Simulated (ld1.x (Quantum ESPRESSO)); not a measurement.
# Pseudopotential generation for Ra: TM, PBE

Do these settings give a usable potential? It is generated, then checked for transferability, scattering, ghosts and hardness.

The numbers are computed with ld1.x (Quantum ESPRESSO) 7.5 (PBE, scalar-relativistic, spin-unpolarised reference atom).

### Step 1. The atom and the settings

The settings as typed:

```json
{"element": "radium (Ra, Z = 88)", "type": "norm-conserving Troullier–Martins (Kleinman–Bylander form)", "frozen core": "[Rn]", "valence charge": "2", "reference configuration": "6d0 7s2 7p0", "partial waves": "7s (bound): rc 3.10 bohr; 7p (bound, empty): rc 4.10 bohr; 6d (bound, empty): rc 4.20 bohr", "local potential": "all-electron potential smoothed inside 3.65 bohr (lloc = -1)", "core correction": "not asked for"}
```

### Step 2. Generation

Input file Ra.in:

```
 &input
   title='Ra', zed=88., rel=1, dft='PBE', iswitch=3,
   config='[Rn] 6d0 7s2 7p0',
   nld=3, rlderiv=4.55, eminld=-2.0, emaxld=5.0, deld=0.02
 /
 &inputp
   pseudotype=2, tm=.true., lloc=-1, rcloc=3.65,
   nlcc=.false.,
   file_pseudopw='Ra.UPF', file_wfcaegen='ae.wfc', file_wfcncgen='nc.wfc', file_beta='beta', file_chi='chi'
 /
3
7S  1  0   2.00   0.00  3.10  3.10  0.0
7P  2  1   0.00   0.00  4.10  4.10  0.0
6D  3  2   0.00   0.00  4.20  4.20  0.0
 &test
   configts(1)='6d0 7s2 7p0'
 /
```

Started as:

```
$ ld1.x < Ra.in > Ra.out
```

What the program wrote to Ra.out (without the banner and most projector matrices):

```text
     Program LD1 v.7.5
     --------------------------- All-electron run ----------------------------

     Ra
     scalar relativistic calculation

     atomic number is 88.00
     dft =PBE   lsd =0 sic =0 latt =0  beta=0.20 tr2=1.0E-14
     Exchange-correlation= PBE
                           (   1   4   3   4   0   0   0)
     mesh =1287 r(mesh) =  99.25211 a.u. xmin = -7.00 dx = 0.01250
     1 Ry =  13.60569312 eV, c = 137.03599908

     n l     nl                  e(Ry)          e(Ha)          e(eV)
     1 0     1S 1( 2.00)     -7661.8001     -3830.9000   -104244.1007
     2 0     2S 1( 2.00)     -1408.0449      -704.0224    -19157.4268
     2 1     2P 1( 6.00)     -1185.7713      -592.8857    -16133.2409
     3 0     3S 1( 2.00)      -349.2708      -174.6354     -4752.0714
     3 1     3P 1( 6.00)      -286.8596      -143.4298     -3902.9231
     4 0     4S 1( 2.00)       -85.6922       -42.8461     -1165.9011
     4 1     4P 1( 6.00)       -65.2820       -32.6410      -888.2063
     3 2     3D 1(10.00)      -229.1484      -114.5742     -3117.7227
     5 0     5S 1( 2.00)       -17.8199        -8.9100      -242.4524
     5 1     5P 1( 6.00)       -11.7318        -5.8659      -159.6188
     4 2     4D 1(10.00)       -43.5338       -21.7669      -592.3069
     6 0     6S 1( 2.00)        -2.5699        -1.2850       -34.9655
     5 2     5D 1(10.00)        -5.0862        -2.5431       -69.2018
     4 3     4F 1(14.00)       -20.0286       -10.0143      -272.5029
     6 1     6P 1( 6.00)        -1.2185        -0.6093       -16.5790
     6 2     6D 1( 0.00)        -0.0964        -0.0482        -1.3116
     7 0     7S 1( 2.00)        -0.2412        -0.1206        -3.2814
     7 1     7P 1( 0.00)        -0.0741        -0.0371        -1.0087

     final scf error:  9.9E-16 reached in  35 iterations

     Etot =  -49948.629694 Ry,  -24974.314847 Ha, -679585.727525 eV

     Ekin =   57794.692121 Ry,   28897.346060 Ha,  786336.845132 eV
     Encl = -125675.026770 Ry,  -62837.513385 Ha,-1709895.847459 eV
     Eh   =   18804.243937 Ry,    9402.121968 Ha,  255844.772416 eV
     Exc  =    -872.538981 Ry,    -436.269490 Ha,  -11871.497613 eV

     normalization and overlap integrals

     s(1S/1S) =  1.000000  <r> =   0.0145  <r2> =    0.0003  r(max) =   0.0087
     s(2S/2S) =  1.000000  <r> =   0.0612  <r2> =    0.0044  r(max) =   0.0516
     s(2P/2P) =  1.000000  <r> =   0.0564  <r2> =    0.0039  r(max) =   0.0438
     s(3S/3S) =  1.000000  <r> =   0.1578  <r2> =    0.0285  r(max) =   0.1455
     s(3P/3P) =  1.000000  <r> =   0.1611  <r2> =    0.0301  r(max) =   0.1474
     s(4S/4S) =  1.000000  <r> =   0.3438  <r2> =    0.1333  r(max) =   0.3239
     s(4P/4P) =  1.000000  <r> =   0.3687  <r2> =    0.1543  r(max) =   0.3448
     s(3D/3D) =  1.000000  <r> =   0.1463  <r2> =    0.0250  r(max) =   0.1207
     s(5S/5S) =  1.000000  <r> =   0.7314  <r2> =    0.5980  r(max) =   0.6857
     s(5P/5P) =  1.000000  <r> =   0.8256  <r2> =    0.7653  r(max) =   0.7673
     s(4D/4D) =  1.000000  <r> =   0.3842  <r2> =    0.1700  r(max) =   0.3491
     s(6S/6S) =  1.000000  <r> =   1.6739  <r2> =    3.1346  r(max) =   1.5260
     s(5D/5D) =  1.000000  <r> =   0.9957  <r2> =    1.1296  r(max) =   0.8804
     s(4F/4F) =  1.000000  <r> =   0.3877  <r2> =    0.1772  r(max) =   0.3081
     s(6P/6P) =  1.000000  <r> =   2.0958  <r2> =    4.9617  r(max) =   1.8407
     s(6D/6D) =  1.000000  <r> =   4.3018  <r2> =   22.5470  r(max) =   3.0349
     s(7S/7S) =  1.000000  <r> =   4.7377  <r2> =   25.3693  r(max) =   4.0966
     s(7P/7P) =  1.000000  <r> =   6.9204  <r2> =   54.6808  r(max) =   5.7412

     ------------------------ End of All-electron run ------------------------

     --------------------- Generating NC pseudopotential ---------------------

      Generating local potential from pseudized AE potential:
      Matching radius rcloc =   3.6500

      Local pseudo, rcloc= 3.661 Estimated cut-off energy=     1.82 Ry

      Wfc   7S  rcut= 3.073  Using Troullier-Martins method

      Wfc   7P  rcut= 4.148  Using Troullier-Martins method

      Wfc   6D  rcut= 4.148  Using Troullier-Martins method

     ------------------- End of pseudopotential generation -------------------

     [... the all-electron block is printed once more ...]


     Computing logarithmic derivative in   4.55594
     Computing logarithmic derivative in   4.55594
     Computing the partial wave expansion
     R is outside the sphere for l=    0 j= 0.00
     R is outside the sphere for l=    1 j= 0.00
     R is outside the sphere for l=    2 j= 0.00

     ---------------------- Testing the pseudopotential ----------------------

     Ra
     scalar relativistic calculation

     atomic number is 88.00   valence charge is  2.00
     dft =PBE   lsd =0 sic =0 latt =0  beta=0.20 tr2=1.0E-14
     mesh =1287 r(mesh) =  99.25211 xmin = -7.00 dx = 0.01250

     n l     nl             e AE (Ry)        e PS (Ry)    De AE-PS (Ry)
     3 2     6D   1( 0.00)       -0.09640       -0.09640       -0.00000
     1 0     7S   1( 2.00)       -0.24118       -0.24118       -0.00000
     2 1     7P   1( 0.00)       -0.07414       -0.07414       -0.00000

     eps = 2.5E-15  iter =  4

     Etot =  -49948.629694 Ry,  -24974.314847 Ha, -679585.727525 eV
     Etotps =    -1.112453 Ry,      -0.556227 Ha,     -15.135695 eV

     Ekin =       0.292226 Ry,       0.146113 Ha,       3.975937 eV
     Encl =      -2.086880 Ry,      -1.043440 Ha,     -28.393454 eV
     Ehrt =       0.760467 Ry,       0.380233 Ha,      10.346674 eV
     Ecxc =      -0.452018 Ry,      -0.226009 Ha,      -6.150016 eV
     Epseu=       0.373753 Ry,       0.186876 Ha,       5.085163 eV

     ---------------------- End of pseudopotential test ----------------------
```

Run time: 2.4 s. Hardware: 1 thread of Intel Xeon 6975P-C, shared host. (Generation and the later configuration tests together.)

All-electron and pseudo partial waves u(r) = r·R(r), from the program's wave files:

| r (bohr) | 7p AE | 7p PS |
| --- | --- | --- |
| 0.210 | -0.0327 | 0.0036 |
| 0.420 | 0.0018 | 0.0139 |
| 0.630 | 0.1053 | 0.0293 |
| 0.840 | 0.0579 | 0.0475 |
| 1.050 | -0.0445 | 0.0659 |
| 1.260 | -0.1289 | 0.0823 |
| 1.470 | -0.1735 | 0.0953 |
| 1.680 | -0.1805 | 0.1046 |
| 1.890 | -0.1590 | 0.1112 |
| 2.100 | -0.1188 | 0.1165 |
| 2.310 | -0.0679 | 0.1222 |
| 2.520 | -0.0121 | 0.1302 |
| 2.730 | 0.0444 | 0.1420 |
| 2.940 | 0.0991 | 0.1589 |
| 3.150 | 0.1505 | 0.1819 |
| 3.360 | 0.1977 | 0.2108 |
| 3.570 | 0.2404 | 0.2441 |
| 3.780 | 0.2784 | 0.2789 |
| 3.990 | 0.3117 | 0.3117 |
| 4.200 | 0.3404 | 0.3404 |
| 4.410 | 0.3646 | 0.3646 |
| 4.620 | 0.3844 | 0.3844 |
| 4.830 | 0.4002 | 0.4002 |
| 5.040 | 0.4120 | 0.4120 |
| 5.250 | 0.4204 | 0.4204 |
| 5.460 | 0.4254 | 0.4254 |

### Step 3. Transferability test

Input file Ra.test.in:

```
 &input
   title='Ra', zed=88., rel=1, dft='PBE', iswitch=2,
   config='[Rn] 6d0 7s2 7p0'
 /
 &test
   file_pseudo='Ra.UPF', nconf=8,
   configts(1)='6d0 7s2 7p0',
   configts(2)='6d0 7s1 7p0',
   configts(3)='6d0 7s1.5 7p0',
   configts(4)='6d0 7s1 7p1',
   configts(5)='6d1 7s1 7p0',
   configts(6)='6d1 7s0 7p0',
   configts(7)='6d0 7s0 7p1',
   configts(8)='6d0.5 7s1.5 7p0'
 /
```

Started as:

```
$ ld1.x < Ra.test.in > Ra.test.out
```

Ra.test.out, the pseudopotential blocks, each with the warnings that came before it:

```text
     ---------------------- Testing the pseudopotential ----------------------

     Ra
     scalar relativistic calculation

     atomic number is 88.00   valence charge is  2.00
     dft =PBE   lsd =0 sic =0 latt =0  beta=0.20 tr2=1.0E-14
     mesh =1287 r(mesh) =  99.25211 xmin = -7.00 dx = 0.01250

     n l     nl             e AE (Ry)        e PS (Ry)    De AE-PS (Ry)
     3 2     6D   1( 0.00)       -0.09640       -0.09640       -0.00000
     1 0     7S   1( 2.00)       -0.24118       -0.24118       -0.00000
     2 1     7P   1( 0.00)       -0.07414       -0.07414       -0.00000

     eps = 1.6E-16  iter =  4

     Etot =  -49948.629694 Ry,  -24974.314847 Ha, -679585.727525 eV
     Etotps =    -1.112453 Ry,      -0.556227 Ha,     -15.135695 eV

     Ekin =       0.292226 Ry,       0.146113 Ha,       3.975938 eV
     Encl =      -2.086880 Ry,      -1.043440 Ha,     -28.393454 eV
     Ehrt =       0.760467 Ry,       0.380233 Ha,      10.346674 eV
     Ecxc =      -0.452018 Ry,      -0.226009 Ha,      -6.150016 eV
     Epseu=       0.373753 Ry,       0.186876 Ha,       5.085163 eV

     ---------------------- End of pseudopotential test ----------------------

     ---------------------- Testing the pseudopotential ----------------------

     Ra
     [...]
     n l     nl             e AE (Ry)        e PS (Ry)    De AE-PS (Ry)
     3 2     6D   1( 0.00)       -0.44988       -0.44387       -0.00601  !
     1 0     7S   1( 1.00)       -0.56642       -0.56336       -0.00306
     2 1     7P   1( 0.00)       -0.34223       -0.35847        0.01624  !

     eps = 4.7E-16  iter = 14

     Etot =  -49948.229465 Ry,  -24974.114732 Ha, -679580.282135 eV
     Etotps =    -0.712271 Ry,      -0.356135 Ha,      -9.690939 eV
     dEtot_ae =       0.400229 Ry
     dEtot_ps =       0.400182 Ry,   Delta E=       0.000047 Ry

     [...]
     ---------------------- End of pseudopotential test ----------------------

     ---------------------- Testing the pseudopotential ----------------------

     Ra
     [...]
     n l     nl             e AE (Ry)        e PS (Ry)    De AE-PS (Ry)
     3 2     6D   1( 0.00)       -0.26505       -0.26480       -0.00025
     1 0     7S   1( 1.50)       -0.39858       -0.39911        0.00053
     2 1     7P   1( 0.00)       -0.20243       -0.20490        0.00247

     eps = 1.3E-15  iter = 14

     Etot =  -49948.470269 Ry,  -24974.235134 Ha, -679583.558436 eV
     Etotps =    -0.952792 Ry,      -0.476396 Ha,     -12.963390 eV
     dEtot_ae =       0.159425 Ry
     dEtot_ps =       0.159661 Ry,   Delta E=      -0.000236 Ry

     [...]
     ---------------------- End of pseudopotential test ----------------------

     ---------------------- Testing the pseudopotential ----------------------

     Ra
     [...]
     n l     nl             e AE (Ry)        e PS (Ry)    De AE-PS (Ry)
     3 2     6D   1( 0.00)       -0.16180       -0.12715       -0.03465  !
     1 0     7S   1( 1.00)       -0.29543       -0.25636       -0.03907  !
     2 1     7P   1( 1.00)       -0.11853       -0.10738       -0.01115  !

     eps = 9.6E-15  iter = 59

     Etot =  -49948.457627 Ry,  -24974.228813 Ha, -679583.386435 eV
     Etotps =    -0.948211 Ry,      -0.474105 Ha,     -12.901067 eV
     dEtot_ae =       0.172067 Ry
     dEtot_ps =       0.164242 Ry,   Delta E=       0.007825 Ry

     [...]
     ---------------------- End of pseudopotential test ----------------------

     ---------------------- Testing the pseudopotential ----------------------

     Ra
     [...]
     n l     nl             e AE (Ry)        e PS (Ry)    De AE-PS (Ry)
     3 2     6D   1( 1.00)       -0.08275       -0.09149        0.00874  !
     1 0     7S   1( 1.00)       -0.22924       -0.21864       -0.01061  !
     2 1     7P   1( 0.00)       -0.07170       -0.06664       -0.00506  !

     eps = 8.6E-15  iter = 23

     Etot =  -49948.484125 Ry,  -24974.242063 Ha, -679583.746967 eV
     Etotps =    -0.980338 Ry,      -0.490169 Ha,     -13.338176 eV
     dEtot_ae =       0.145568 Ry
     dEtot_ps =       0.132115 Ry,   Delta E=       0.013453 Ry

     [...]
     ---------------------- End of pseudopotential test ----------------------

     Warning: n=2, l=1 expected 0 nodes, found 1
     ---------------------- Testing the pseudopotential ----------------------

     Ra
     [...]
     n l     nl             e AE (Ry)        e PS (Ry)    De AE-PS (Ry)
     3 2     6D   1( 1.00)       -0.40653       -0.42562        0.01910  !
     1 0     7S   1( 0.00)       -0.53072       -0.50168       -0.02904  !
     2 1     7P   1( 0.00)       -0.31751       -0.34566        0.02815  !

     eps = 5.8E-16  iter = 10

     Etot =  -49948.109350 Ry,  -24974.054675 Ha, -679578.647889 eV
     Etotps =    -0.621196 Ry,      -0.310598 Ha,      -8.451797 eV
     dEtot_ae =       0.520344 Ry
     dEtot_ps =       0.491257 Ry,   Delta E=       0.029086 Ry

     [...]
     ---------------------- End of pseudopotential test ----------------------

     ---------------------- Testing the pseudopotential ----------------------

     Ra
     [...]
     n l     nl             e AE (Ry)        e PS (Ry)    De AE-PS (Ry)
     3 2     6D   1( 0.00)       -0.51430       -0.33715       -0.17714  !
     1 0     7S   1( 0.00)       -0.61904       -0.44775       -0.17128  !
     2 1     7P   1( 1.00)       -0.39418       -0.31719       -0.07699  !

     eps = 2.2E-15  iter = 26

     Etot =  -49948.004637 Ry,  -24974.002318 Ha, -679577.223196 eV
     Etotps =    -0.590152 Ry,      -0.295076 Ha,      -8.029423 eV
     dEtot_ae =       0.625057 Ry
     dEtot_ps =       0.522301 Ry,   Delta E=       0.102755 Ry

     [...]
     ---------------------- End of pseudopotential test ----------------------

     ---------------------- Testing the pseudopotential ----------------------

     Ra
     [...]
     n l     nl             e AE (Ry)        e PS (Ry)    De AE-PS (Ry)
     3 2     6D   1( 0.50)       -0.08846       -0.09999        0.01153  !
     1 0     7S   1( 1.50)       -0.23432       -0.23005       -0.00427
     2 1     7P   1( 0.00)       -0.07231       -0.07077       -0.00154

     eps = 2.4E-15  iter = 20

     Etot =  -49948.557130 Ry,  -24974.278565 Ha, -679584.740251 eV
     Etotps =    -1.044575 Ry,      -0.522287 Ha,     -14.212163 eV
     dEtot_ae =       0.072563 Ry
     dEtot_ps =       0.067878 Ry,   Delta E=       0.004685 Ry

     [...]
     ---------------------- End of pseudopotential test ----------------------
```

Excitation and ionisation energies from 6d0 7s2 7p0, with the error of the potential. A star marks tests that logged a warning.

| valence configuration | charge | ΔE all-electron (eV) | error AE − PS (meV) |
| --- | --- | --- | --- |
| 6d0 7s1 7p0 | +1 | 5.445 | +0.6 |
| 6d0 7s1.5 7p0 | +0.5 | 2.169 | -3.2 |
| 6d0 7s1 7p1 | 0 | 2.341 | +106 |
| 6d1 7s1 7p0 | 0 | 1.981 | +183 |
| 6d1 7s0 7p0 * | +1 | 7.080 | +396 |
| 6d0 7s0 7p1 | +1 | 8.504 | +1398 |
| 6d0.5 7s1.5 7p0 | 0 | 0.987 | +64 |

### Step 4. Does it scatter like the atom?

Taken from the files of the generation run. The phase is arctan(r·u′/u) with u = r·R, unwrapped, with energies in Ry. A pole is an energy at which the radial function vanishes at the test radius. The pseudo phase is shifted by a multiple of π to meet the all-electron one at the reference energy. Levels narrower than the energy grid can be missing from the poles. The last column is the largest difference on the grid between −1 and +1 Ry.

| channel | radius (bohr) | reference (Ry) | poles AE | poles PS | window around the reference with phases within 0.05 rad (Ry) | largest difference near zero (rad) |
| --- | --- | --- | --- | --- | --- | --- |
| s | 4.56 | -0.24 | 0.44, 3.53 | -0.53, 0.49, 3.18 | -0.4 to 1.2 | 3.122 |
| p | 4.56 | -0.07 | -1.19, 1.20, 4.58 | 0.07, 1.54, 3.97 | -1.0 to 0.0 | 3.047 |
| d | 4.56 | -0.10 | 0.21, 2.51 | 0.21, 2.40 | below 1.0 | 0.021 |

Phases (rad) along the scan:

| E (Ry) | s AE | s PS | d AE | d PS |
| --- | --- | --- | --- | --- |
| -2.00 | 1.395 | 4.534 | 1.410 | 1.410 |
| -1.52 | 1.358 | 4.496 | 1.384 | 1.384 |
| -1.04 | 1.283 | 4.416 | 1.338 | 1.338 |
| -0.56 | 1.002 | 3.922 | 1.214 | 1.213 |
| -0.08 | -1.140 | -1.131 | -0.810 | -0.810 |
| 0.40 | -1.557 | -1.541 | -1.690 | -1.692 |
| 0.88 | -1.691 | -1.664 | -2.038 | -2.058 |
| 1.36 | -1.887 | -1.808 | -4.100 | -4.173 |
| 1.84 | -3.384 | -2.600 | -4.572 | -4.591 |
| 2.32 | -4.477 | -4.442 | -4.684 | -4.700 |
| 2.80 | -4.624 | -4.641 | -4.751 | -4.774 |
| 3.28 | -4.688 | -4.730 | -4.824 | -4.882 |
| 3.76 | -4.732 | -4.848 | -4.985 | -5.475 |
| 4.24 | -4.776 | -6.579 | -6.622 | -7.577 |
| 4.72 | -4.839 | -7.716 | -7.643 | -7.758 |

### Step 5. Plane-wave convergence, by spherical Bessel functions

This step uses the generator's waves and projectors in a separate script. Basis: spherical Bessel functions vanishing at 20 bohr, q² up to the cutoff; potential fixed at the reference.

All-electron valence levels (Ry): 7s -0.2412, 7p -0.0741, 6d -0.0964. The lowest levels of each channel (Ry) by cutoff; the last column sums, over occupied levels, occupation times the distance from the level at 400 Ry. A positive value at high cutoff is not a bound level.

| cutoff (Ry) | s #1 | s #2 | p #1 | d #1 | f #1 | Σ f·Δε (mRy) |
| --- | --- | --- | --- | --- | --- | --- |
| 8 | -0.5223 | -0.2400 | -0.0739 | -0.0963 | 0.0833 | 2.3 |
| 10 | -0.5267 | -0.2401 | -0.0739 | -0.0964 | 0.0833 | 2.1 |
| 12 | -0.5269 | -0.2404 | -0.0739 | -0.0964 | 0.0833 | 1.5 |
| 15 | -0.5275 | -0.2408 | -0.0740 | -0.0964 | 0.0833 | 0.8 |
| 18 | -0.5276 | -0.2408 | -0.0740 | -0.0964 | 0.0833 | 0.7 |
| 21 | -0.5279 | -0.2409 | -0.0740 | -0.0964 | 0.0833 | 0.5 |
| 400 | -0.5287 | -0.2412 | -0.0740 | -0.0964 | 0.0833 | 0.0 |

The sum stays within 10 mRy from 8 Ry and within 1 mRy from 15 Ry. The sum leaves out empty levels, which can need more. Ghost test: ghost state, bound below the all-electron valence or empty levels of the same l: s at -7.2 eV.

### Step 6. Summary of results

| quantity | value |
| --- | --- |
| cutoffs for 10 and 1 mRy, occupied levels | 8 Ry and 15 Ry |
| bound ghosts | s at -7.19 eV |
| largest test error (AE − PS) | +1398 meV, for 6d0 7s0 7p1 |
| largest phase difference near zero energy, channels read | 3.122 rad |

A bound ghost (s) makes it unfit for use: electrons can fall into a state that the atom doesn't have. By total energies transferability is poor: the largest error is 1398 meV on 8.5 eV, for 6d0 7s0 7p1. It counts as soft on the atom at that tolerance, with 8 Ry needed at the looser tolerance. A step near π is an extra or missing state, not a misfit of shape. The pseudo curves have poles with no partner nearby in the atom's: s at -0.53 Ry, p at 0.07 Ry. At positive energy that is a spurious or a displaced resonance.
